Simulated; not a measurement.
# Li6Te2O: from a guess to a relaxed structure, part 3 of 3

Aim: relax a trial structure of Li6Te2O and see where it ends.

DFT PBE, scalar-relativistic, plane waves, PAW. Earlier steps stand in the parts before.

### 4 Final relaxation

The end of the coarse run is made exact in the group found at a tolerance of 0.06 Å and reduced to its primitive cell.

The input, input.yaml:

```yaml
crystal:
  lattice:
    - [4.4677894439, 0.0, 0.0]
    - [0.0, 4.4677894439, 0.0]
    - [0.0, 0.0, 10.6343914238]
  atoms:
    - { symbol: Li, position: [0.5, 0.0, 0.1339937048] }
    - { symbol: Li, position: [0.5, 0.0, 0.8660062952] }
    - { symbol: Li, position: [0.0, 0.5, 0.1339937048] }
    - { symbol: Li, position: [0.0, 0.5, 0.8660062952] }
    - { symbol: Li, position: [0.0, 0.0, 0.5] }
    - { symbol: Li, position: [0.0, 0.0, 0.0] }
    - { symbol: Te, position: [0.0, 0.0, 0.2574911065] }
    - { symbol: Te, position: [0.0, 0.0, 0.7425088935] }
    - { symbol: O, position: [0.5, 0.5, 0.0] }
basis:
  ecutwfc: 420
kpoints:
  mp_grid: { grid: [6, 6, 4] }
hamiltonian:
  xc: pbe
scf:
  occupations: { method: gaussian, width: 0.02 }
output:
  forces: true
  stress: true
  eigenvalues: true
relax:
  adjacent_minimum: "off"
  f_tol: 0.01
  max_steps: 80
  cell: { stress_tol: 0.05 }
```

Started as:

```
> dft run input.yaml --threads 1 --pin off --max-ram 2048MiB --backend cpu --events-out ev --progress --plain --runs-dir out
```

Output:

```text
Warning: RAYON_NUM_THREADS=1 ignored (pool sized by the plan → 1); use --threads N
Engine: dft, x86_64-unknown-linux-gnu
Pseudopotentials: kind: paw
Pseudopotential: Li, paw, valence charge 3, recommended cutoff 420 eV (normal), Li.paw
Pseudopotential: Te, paw, valence charge 16, recommended cutoff 420 eV (normal), Te.paw
Pseudopotential: O, paw, valence charge 6, recommended cutoff 420 eV (normal), O.paw
Functional definition: PBE
  parameter kappa = 0.804
  parameter beta = 0.06672455060314922
  exchange = pbe_x(kappa = kappa, mu = beta*pi^2/3)
  correlation = pbe_c(beta = beta)
Crystal: 9 atoms, lattice volume = 212.275 Å³
Basis set: ecut = 420 eV, 4187 PW (Γ), exchange–correlation on 60×60×144 points (8 copies of the dense FFT grid, shifted against one another)
Bands: 37, of which v1, the nominal top of the filled ones, is band 28 counted from 1 (27 counted from 0)
Symmetry: 16 space group operations
Space group: P4/mmm (ITA 123), of the structure as read, at distance tolerance 6.0e-5 Å
k-points: 30 of 144
Non-local potential: Li, projectors of the file, l = 0: 3, l = 1: 2, l = 2: 1
Non-local potential: Te, projectors of the file, l = 0: 2, l = 1: 2, l = 2: 2, l = 3: 2
Non-local potential: O, projectors of the file, l = 0: 2, l = 1: 2, l = 2: 1
PAW form: soft (Blöchl's): semilocal exchange-correlation on the pseudo side does not see the compensation charge
PAW one-centre angular grid: Li, 110 points (default); XC on 64 Gauss nodes
PAW one-centre angular grid: Te, 590 points (default); XC on 64 Gauss nodes
PAW one-centre angular grid: O, 110 points (default); XC on 64 Gauss nodes
Initial density: superposition of atomic densities (neutral atoms: chi_scale 0, normalization atom), corrected by the library's trained network
Initial wavefunctions: pseudopotential atomic-orbital guess
Functional: x = pbe(κ = 0.804, μ = 0.2195149727645171), c = pbe(β = 0.06672455060314922)
SCF iter   1: F=—  HF=-15760.036035 eV  |F-HF|=—  |Δ(HF+E_count)|=         —  Δρ=3.57e-3  dr2=4.55e-2  ethr=1.77e-3  ⟨swp⟩=10.2  Hψ=5664  notcnv=0  defer=3
preconditioner: auto → Resta (q_TF=auto, 2.185 Å⁻¹)  ε∞=3.5  [insulator: Δε(μ)=1.631 eV  Ē_g=7.519 eV  σ=0.020 eV  W_gap=1.00  n_scr=38 (ndim 8)  ℏωp=12.0 eV  f_vac=0.197  D(μ)=0.00/eV (n_scr^D=0)  ε∞_Penn≈3.5]
SCF iter   2: F=—  HF=-15760.030655 eV  |F-HF|=—  |Δ(HF+E_count)|=   5.38e-3  Δρ=2.73e-3  dr2=1.45e-2  ethr=8.13e-5  ⟨swp⟩=2.9  Hψ=1977  notcnv=0  defer=74
SCF iter   3: F=—  HF=-15760.029422 eV  |F-HF|=—  |Δ(HF+E_count)|=   1.23e-3  Δρ=1.29e-3  dr2=4.40e-3  ethr=2.58e-5  ⟨swp⟩=2.0  Hψ=1584  notcnv=0  defer=74
SCF iter   4: F=—  HF=-15760.029271 eV  |F-HF|=—  |Δ(HF+E_count)|=   1.51e-4  Δρ=5.40e-4  dr2=9.82e-4  ethr=7.85e-6  ⟨swp⟩=2.0  Hψ=1271  notcnv=0  defer=74
SCF iter   5: F=—  HF=-15760.029447 eV  |F-HF|=—  |Δ(HF+E_count)|=   1.76e-4  Δρ=1.34e-4  dr2=8.02e-5  ethr=1.75e-6  ⟨swp⟩=2.0  Hψ=1457  notcnv=0  defer=74
SCF iter   6: F=—  HF=-15760.029382 eV  |F-HF|=—  |Δ(HF+E_count)|=   6.55e-5  Δρ=2.33e-5  dr2=2.20e-6  ethr=1.43e-7  ⟨swp⟩=2.0  Hψ=1454  notcnv=0  defer=74
SCF iter   7: F=—  HF=-15760.029385 eV  |F-HF|=—  |Δ(HF+E_count)|=   3.80e-6  Δρ=6.56e-6  dr2=2.03e-7  ethr=3.93e-9  ⟨swp⟩=2.0  Hψ=1367  notcnv=0  defer=74
SCF iter   8: F=-15760.029386 eV  HF=-15760.029386 eV  |F-HF|=3.08e-9  |Δ(HF+E_count)|=   3.16e-7  Δρ=2.01e-6  dr2=2.56e-8  ethr=1.79e-10  ⟨swp⟩=11.7  Hψ=5242  notcnv=0
SCF 1 converged in 8 iterations: F = -15760.029386 eV  dr2 = 2.56e-8
relax step   1: F+E_penalty+E_count = -15760.02938570 eV  Δ(F+E_penalty+E_count) = +0.000e0 eV  max|allowed force component| = 1.977e-2 eV/Å  Δτ_max = 0.0000 Å  P = +0.015 GPa  Ω = 212.275 Å³  (8 SCF iters, dr2 threshold 1.00e-7 eV, accepted)
Crystal: 9 atoms, lattice volume = 212.328 Å³
Initial density: handed on by an earlier stage of this run
Initial wavefunctions: those handed on with the density
iter 1 solved again at ethr=6.22e-7 eV; its pass at ethr=3.10e-3 eV (dr2=3.48e-4 eV) is discarded
SCF iter   1: F=—  HF=-15760.029531 eV  |F-HF|=—  |Δ(HF+E_count)|=         —  Δρ=2.35e-4  dr2=3.39e-4  ethr=6.22e-7  ⟨swp⟩=2.0  Hψ=4345  notcnv=0
preconditioner: auto → Resta (q_TF=auto, 2.185 Å⁻¹)  ε∞=3.5  [insulator: Δε(μ)=1.616 eV  Ē_g=7.526 eV  σ=0.020 eV  W_gap=1.00  n_scr=38 (ndim 8)  ℏωp=12.0 eV  f_vac=0.193  D(μ)=0.00/eV (n_scr^D=0)  ε∞_Penn≈3.5]
SCF iter   2: F=—  HF=-15760.029474 eV  |F-HF|=—  |Δ(HF+E_count)|=   5.72e-5  Δρ=7.83e-5  dr2=9.11e-6  ethr=6.05e-7  ⟨swp⟩=2.5  Hψ=1601  notcnv=0
SCF iter   3: F=—  HF=-15760.029342 eV  |F-HF|=—  |Δ(HF+E_count)|=   1.32e-4  Δρ=4.62e-5  dr2=3.94e-6  ethr=1.63e-8  ⟨swp⟩=2.0  Hψ=1946  notcnv=0
SCF iter   4: F=—  HF=-15760.029342 eV  |F-HF|=—  |Δ(HF+E_count)|=   1.45e-7  Δρ=3.99e-5  dr2=3.53e-6  ethr=7.03e-9  ⟨swp⟩=2.0  Hψ=1466  notcnv=0
SCF iter   5: F=—  HF=-15760.029341 eV  |F-HF|=—  |Δ(HF+E_count)|=   4.95e-7  Δρ=3.79e-6  dr2=3.75e-8  ethr=6.30e-9  ⟨swp⟩=2.0  Hψ=1465  notcnv=0
SCF iter   6: F=-15760.029341 eV  HF=-15760.029341 eV  |F-HF|=9.43e-9  |Δ(HF+E_count)|=   2.91e-8  Δρ=1.41e-6  dr2=1.03e-8  ethr=4.36e-11  ⟨swp⟩=5.4  Hψ=3940  notcnv=0
SCF 2 converged in 6 iterations: F = -15760.029341 eV  dr2 = 1.03e-8
relax step   2: F+E_penalty+E_count = -15760.02934128 eV  Δ(F+E_penalty+E_count) = +4.442e-5 eV  max|allowed force component| = 2.596e-2 eV/Å  Δτ_max = 0.0047 Å  P = -0.014 GPa  Ω = 212.328 Å³  energy of the carried Pulay correction = -2.166e-5 eV  (6 SCF iters, dr2 threshold 2.44e-8 eV, rejected (line search))
Crystal: 9 atoms, lattice volume = 212.343 Å³
iter 1 solved again at ethr=2.02e-7 eV; its pass at ethr=3.10e-3 eV (dr2=1.13e-4 eV) is discarded
SCF iter   1: F=—  HF=-15760.029559 eV  |F-HF|=—  |Δ(HF+E_count)|=         —  Δρ=1.37e-4  dr2=1.11e-4  ethr=2.02e-7  ⟨swp⟩=2.0  Hψ=4260  notcnv=0
preconditioner: auto → Resta (q_TF=auto, 2.185 Å⁻¹)  ε∞=3.5  [insulator: Δε(μ)=1.621 eV  Ē_g=7.529 eV  σ=0.020 eV  W_gap=1.00  n_scr=38 (ndim 8)  ℏωp=12.0 eV  f_vac=0.193  D(μ)=0.00/eV (n_scr^D=0)  ε∞_Penn≈3.5]
SCF iter   2: F=—  HF=-15760.029542 eV  |F-HF|=—  |Δ(HF+E_count)|=   1.70e-5  Δρ=5.61e-5  dr2=4.80e-6  ethr=1.98e-7  ⟨swp⟩=2.5  Hψ=1601  notcnv=0
SCF iter   3: F=—  HF=-15760.029410 eV  |F-HF|=—  |Δ(HF+E_count)|=   1.32e-4  Δρ=4.21e-5  dr2=3.46e-6  ethr=8.57e-9  ⟨swp⟩=2.0  Hψ=1948  notcnv=0
SCF iter   4: F=—  HF=-15760.029410 eV  |F-HF|=—  |Δ(HF+E_count)|=   4.41e-7  Δρ=1.66e-5  dr2=3.77e-7  ethr=6.18e-9  ⟨swp⟩=2.0  Hψ=1466  notcnv=0
SCF iter   5: F=—  HF=-15760.029410 eV  |F-HF|=—  |Δ(HF+E_count)|=   2.01e-8  Δρ=2.58e-6  dr2=1.89e-8  ethr=6.74e-10  ⟨swp⟩=2.0  Hψ=1411  notcnv=0
SCF iter   6: F=—  HF=-15760.029410 eV  |F-HF|=—  |Δ(HF+E_count)|=  5.57e-10  Δρ=5.66e-7  dr2=8.62e-10  ethr=3.37e-11  ⟨swp⟩=2.0  Hψ=1270  notcnv=0
SCF iter   7: F=-15760.029410 eV  HF=-15760.029410 eV  |F-HF|=5.46e-11  |Δ(HF+E_count)|=  6.37e-10  Δρ=1.31e-7  dr2=8.23e-11  ethr=1.00e-12  ⟨swp⟩=5.4  Hψ=3719  notcnv=0
SCF 3 converged in 7 iterations: F = -15760.029410 eV  dr2 = 8.23e-11
relax step   3: F+E_penalty+E_count = -15760.02940994 eV  Δ(F+E_penalty+E_count) = -2.424e-5 eV  max|allowed force component| = 3.238e-4 eV/Å  Δτ_max = 0.0020 Å  P = +0.001 GPa  Ω = 212.343 Å³  energy of the carried Pulay correction = -2.788e-5 eV  (7 SCF iters, accepted)
Initial wavefunctions: pseudopotential atomic-orbital guess (no wavefunctions were taken with the density)
iter 1 solved again at ethr=8.39e-7 eV; its pass at ethr=3.10e-3 eV (dr2=4.70e-4 eV) is discarded
SCF iter   1: F=—  HF=-15760.029561 eV  |F-HF|=—  |Δ(HF+E_count)|=         —  Δρ=3.08e-6  dr2=3.42e-8  ethr=8.39e-7  ⟨swp⟩=3.3  Hψ=8332  notcnv=0
eigensolver tolerance schedule: the retry pair's looser diagonalisation over-reported the residual by 13720.18 of it (diagonalisation noise at an unbounded share of the residual, at the tolerance the schedule requests for it); recorded, not acted on — ethr = c·dr2/N_el stays at c = 1.0e-1
preconditioner: auto → Resta (q_TF=auto, 2.185 Å⁻¹)  ε∞=3.5  [insulator: Δε(μ)=1.621 eV  Ē_g=7.528 eV  σ=0.020 eV  W_gap=1.00  n_scr=38 (ndim 8)  ℏωp=12.0 eV  f_vac=0.193  D(μ)=0.00/eV (n_scr^D=0)  ε∞_Penn≈3.5]
SCF iter   2: F=—  HF=-15760.029431 eV  |F-HF|=—  |Δ(HF+E_count)|=   1.30e-4  Δρ=3.37e-6  dr2=4.51e-8  ethr=6.11e-11  ⟨swp⟩=3.0  Hψ=2584  notcnv=0
SCF iter   3: F=—  HF=-15760.029431 eV  |F-HF|=—  |Δ(HF+E_count)|=   4.18e-9  Δρ=1.12e-6  dr2=6.76e-9  ethr=6.11e-11  ⟨swp⟩=2.0  Hψ=1214  notcnv=0
SCF iter   4: F=—  HF=-15760.029431 eV  |F-HF|=—  |Δ(HF+E_count)|=  4.46e-10  Δρ=9.90e-7  dr2=3.95e-9  ethr=1.21e-11  ⟨swp⟩=1.0  Hψ=1110  notcnv=0
SCF iter   5: F=-15760.029431 eV  HF=-15760.029431 eV  |F-HF|=6.18e-11  |Δ(HF+E_count)|=   1.11e-9  Δρ=1.75e-7  dr2=3.25e-11  ethr=1.00e-12  ⟨swp⟩=4.3  Hψ=4634  notcnv=0
SCF 4 converged in 5 iterations: F = -15760.029431 eV  dr2 = 3.25e-11
relax step   4: F+E_penalty+E_count = -15760.02943137 eV  Δ(F+E_penalty+E_count) = -2.144e-5 eV  max|allowed force component| = 3.200e-4 eV/Å  Δτ_max = 0.0000 Å  P = +0.001 GPa  Ω = 212.343 Å³  stress off target by 2.90e-3 GPa  SCF on the basis re-selected at this cell (its energy is not comparable with the rows above)  (5 SCF iters)
basis re-selected at this cell: Δ(F+E_penalty+E_count) = -2.144e-5 eV, ΔP = +0.000 GPa vs the last step (what re-selecting the basis moved, of the pressure what is left beyond the Pulay correction that the steps carried, after the strain that the cell walked since its last selection, with what the two solves' SCF thresholds leave and, on support functions, any second-order correction that the steps lacked; it is no measure of the basis error at this ecutwfc). This SCF's stress stands 2.90e-3 GPa from its target on what of the cell is left free (relax.cell.stress_tol is 5.00e-2 GPa) and its largest allowed force component is 3.20e-4 eV/Å (relax.f_tol is 1.00e-2 eV/Å): within both
SCF converged after 5 iterations
Free energy (F): -15760.029431 eV
Harris-Foulkes:  -15760.029431 eV  (|F-HF|=6.18e-11)
Internal energy: -15760.029431 eV  (E = F + TS)
E sigma→0 (E₀):  -15760.029431 eV
Fermi energy:    2.632200 eV
--- Per-component energies (eV) ---
  E_band       = -1229.855477
  E_kinetic    = 664.612476
  E_local      = -5541.591196  (includes V_loc(G=0)·N_el)
  E_nonlocal   = -770.101371
  E_hartree    = 2838.305028
  E_xc         = -387.371237
  E_vxc        = -386.127244  (∫ρ·V_xc dr)
  E_paw        = -9609.352834  (= ΣΔE_a)
  E_vpaw       = -873.260320  (= ΣTr[D̂ρ^β])
  E_aug_tail   = 0.002044  (compensation charges beyond the density's cutoff)
  E_ewald      = -2954.532341
  E_smearing   = -0.000000  (= −TS)
  E_closure    = -0.000000  (closes the sum)
  Σ components = -15760.029431   (vs F -15760.029431, Δ=0.00e0)
--- Forces (eV/Å), atoms counted from 1 ---
  atom   1  Li     0.00000000     0.00000000    -0.00004345
  atom   2  Li     0.00000000     0.00000000     0.00004345
  atom   3  Li     0.00000000     0.00000000    -0.00004345
  atom   4  Li     0.00000000     0.00000000     0.00004345
  atom   5  Li    -0.00000000     0.00000000     0.00000000
  atom   6  Li     0.00000000     0.00000000     0.00000000
  atom   7  Te     0.00000000     0.00000000    -0.00032000
  atom   8  Te     0.00000000     0.00000000     0.00032000
  atom   9  O      0.00000000     0.00000000     0.00000000
  max |Σ_I F_I| component: 9.49e-30 eV/Å
--- Stress (GPa, compression-positive) ---
        0.000611       0.000000       0.000000
        0.000000       0.000611       0.000000
        0.000000       0.000000       0.002905
  P = ⅓ Tr σ = 0.0014 GPa (0.014 kbar)
--- Band table (eV; the first three rows and the last of 30) ---
  k-point 0: bands = ["-44.5923", "-44.5005", "-43.2673", "-43.2610", "-43.2589", "-43.2523", "-33.0761", "-33.0754", "-33.0528", "-33.0528", "-33.0528", "-33.0528", "-33.0059", "-33.0059", "-32.9941", "-32.9941", "-13.0330", "-7.7958", "-7.7787", "-0.3966", "-0.1374", "0.5133", "0.5133", "1.4674", "1.4674", "1.5411", "1.7753", "1.7753", "3.4425", "5.7394", "6.4874", "6.6558", "6.6558", "7.0586", "7.6106", "7.7358", "7.9146"]
  k-point 1: bands = ["-44.5923", "-44.5005", "-43.2673", "-43.2610", "-43.2589", "-43.2523", "-33.0760", "-33.0755", "-33.0528", "-33.0528", "-33.0528", "-33.0528", "-33.0059", "-33.0059", "-32.9941", "-32.9941", "-13.0330", "-7.7940", "-7.7805", "-0.3619", "-0.1785", "0.5182", "0.5182", "1.4380", "1.4380", "1.5132", "1.8002", "1.8002", "3.6277", "5.5378", "6.4050", "6.6482", "6.7770", "6.7770", "7.6242", "7.7182", "7.9181"]
  k-point 2: bands = ["-44.5923", "-44.5005", "-43.2673", "-43.2610", "-43.2589", "-43.2523", "-33.0759", "-33.0756", "-33.0528", "-33.0528", "-33.0528", "-33.0528", "-33.0059", "-33.0059", "-32.9941", "-32.9941", "-13.0330", "-7.7915", "-7.7830", "-0.2793", "-0.2675", "0.5231", "0.5231", "1.4119", "1.4119", "1.4877", "1.8217", "1.8217", "3.8672", "5.2278", "6.2657", "6.6022", "6.9689", "6.9689", "7.6456", "7.6930", "7.7138"]
  k-point 29: bands = ["-44.5917", "-44.5005", "-43.2633", "-43.2633", "-43.2566", "-43.2566", "-33.0755", "-33.0751", "-33.0524", "-33.0524", "-33.0524", "-33.0524", "-33.0053", "-33.0053", "-32.9944", "-32.9944", "-13.0068", "-7.5342", "-7.5239", "-0.0792", "-0.0792", "-0.0725", "0.0979", "0.3894", "0.3894", "0.9038", "0.9038", "1.1259", "5.1195", "5.9143", "5.9143", "5.9790", "6.0828", "6.0828", "6.1519", "7.5420", "8.7364"]
--- Relaxed structure (3 steps of the walk, 2 accepted, 1 SCFs on fresh bases) ---
  F+E_penalty+E_count = -15760.02943137 eV   max|allowed force component| = 3.200e-4 eV/Å   (the final SCF, on the basis selected at the relaxed cell)
  cell:  # Å, volume = 212.3427 Å³
    - [4.469123157552963, -9.015307026546612e-36, 0.0]
    - [-9.015307026546612e-36, 4.469123157552963, 0.0]
    - [0.0, 0.0, 10.631456771123085]
  atoms:
    - { symbol: Li, position: [0.5, 0.0, 0.13401159148116534] }
    - { symbol: Li, position: [0.5, 0.0, 0.8659884085188349] }
    - { symbol: Li, position: [1.707254186388899e-37, 0.5, 0.13401159148116534] }
    - { symbol: Li, position: [1.707254186388899e-37, 0.5, 0.8659884085188349] }
    - { symbol: Li, position: [2.3387043649162975e-39, -9.818186930595453e-91, 0.5] }
    - { symbol: Li, position: [1.4967707935464304e-37, -6.28363963558109e-89, 0.0] }
    - { symbol: Te, position: [-3.344347241830306e-37, 0.0, 0.2576765682782492] }
    - { symbol: Te, position: [-3.344347241830306e-37, 0.0, 0.7423234317217509] }
    - { symbol: O, position: [0.5, 0.5, 0.0] }
```

Wall time 48 s (1 thread of Intel Xeon Platinum 8488C (Sapphire Rapids), shared host); peak memory 0.6 GiB.

Relaxation path:

| step | E - E(step 1) (eV/cell) | largest force component (eV/Å) | pressure (GPa) | volume (Å³) |
| --- | --- | --- | --- | --- |
| 1 | 0.0000 | 0.0198 | 0.02 | 212.27 |
| 2 | 0.0000 | 0.0260 | -0.01 | 212.33 |
| 3 | 0.0000 | 0.0003 | 0.00 | 212.34 |
| 4 | 0.0000 | 0.0003 | 0.00 | 212.34 |

Step 1 is the start. Step 4 repeats the geometry before it on a plane-wave basis chosen anew for that cell, so its energy need not be comparable with the rows above. Step 2 was tried and not accepted.

|  | before | after | change |
| --- | --- | --- | --- |
| a (Å) | 4.468 | 4.469 | 0.0 % |
| b (Å) | 4.468 | 4.469 | 0.0 % |
| c (Å) | 10.634 | 10.631 | 0.0 % |
| volume (Å³/atom) | 23.59 | 23.59 | 0.0 % |
| shortest distance (Å) | 2.579 | 2.576 | -0.1 % |
| space group (0.01 Å) | P4/mmm | P4/mmm | same |

Forces and stress were held to the start's 16 operations: a distortion of lower symmetry was not tested.

### 5 Changed: xc_grid 4, n_extra_bands 1

The input, input.yaml:

```yaml
crystal:
  lattice:
    - [4.4691231576, 0.0, 0.0]
    - [0.0, 4.4691231576, 0.0]
    - [0.0, 0.0, 10.6314567711]
  atoms:
    - { symbol: Li, position: [0.5, 0.0, 0.1340115915] }
    - { symbol: Li, position: [0.5, 0.0, 0.8659884085] }
    - { symbol: Li, position: [0.0, 0.5, 0.1340115915] }
    - { symbol: Li, position: [0.0, 0.5, 0.8659884085] }
    - { symbol: Li, position: [0.0, 0.0, 0.5] }
    - { symbol: Li, position: [0.0, 0.0, 0.0] }
    - { symbol: Te, position: [0.0, 0.0, 0.2576765683] }
    - { symbol: Te, position: [0.0, 0.0, 0.7423234317] }
    - { symbol: O, position: [0.5, 0.5, 0.0] }
basis:
  ecutwfc: 420
  xc_grid: 4
kpoints:
  mp_grid: { grid: [6, 6, 4] }
hamiltonian:
  xc: pbe
scf:
  occupations: { method: gaussian, width: 0.02 }
  n_extra_bands: 1
output:
  forces: true
  eigenvalues: true
  stress: true
```

Started as:

```
> dft run input.yaml --threads 1 --pin off --max-ram 2048MiB --backend cpu --events-out ev --progress --plain --runs-dir out
```

Output (excerpt; [...] marks lines left out):

```text
Warning: RAYON_NUM_THREADS=1 ignored (pool sized by the plan → 1); use --threads N
scf.n_extra_bands = 1 over 28 filled bands (N_el = 56.0): the run solves 29 bands
[...]
[... 4 set-up lines as earlier in the session ...]
[...]
  atom   5  Li    -0.00000000     0.00000000     0.00000000
  atom   6  Li     0.00000000     0.00000000     0.00000000
  atom   7  Te     0.00000000     0.00000000    -0.00023459
  atom   8  Te     0.00000000     0.00000000     0.00023459
[...]
--- Stress (GPa, compression-positive) ---
        0.000378       0.000000       0.000000
        0.000000       0.000378       0.000000
        0.000000       0.000000       0.002895
  P = ⅓ Tr σ = 0.0012 GPa (0.012 kbar)
--- Band table (eV; the first three rows and the last of 30) ---
[...]
```

Run time: 8.8 s. Hardware: 1 thread of Intel Xeon Platinum 8488C (Sapphire Rapids), shared host; peak memory 0.69 GiB.

| run | ending | energy change | pressure (GPa) | gap (eV) | force (eV/Å) | cycles | time |
| --- | --- | --- | --- | --- | --- | --- | --- |
| step 4 | converged | 0 | 0.0 | 1.62 | 0.00 | - | 48 s |
| variant | converged | 0.0 meV/atom | 0.0 | 1.62 | 0.00 | 8 | 8.8 s |

Changing the numerical grids and band count hardly moves the energy: 0.0 meV/atom.

### 6 Outcome

This closing draws on all 3 parts. Changes of volume or cell count from the first structure of part 1.

```
                                                              quantity                                                                       value
                                symmetry at the end (tolerance 0.02 Å)                                                space group P4/mmm (No. 123)
                                                     conventional cell  a = 4.469 Å, b = 4.469 Å, c = 10.631 Å, α = 90.00°, β = 90.00°, γ = 90.00°
                                                                volume                                                               23.59 Å³/atom
energy over the elements (uncorrected; H, N, O, F and Cl as molecules)                                                               -0.78 eV/atom
                                                       gap on the mesh                                                                     1.62 eV
```

**Reading.** The space group P4/mmm (No. 123) is kept, and the volume per atom grows by 33.7 % from the first guess. A negative formation energy is needed for stability but isn't enough; other structures and compounds were not set against it here. No finished test with a distortion of lower symmetry is shown, so the end may be a saddle point. Spin-orbit coupling is left out, which matters for the bands of Te.
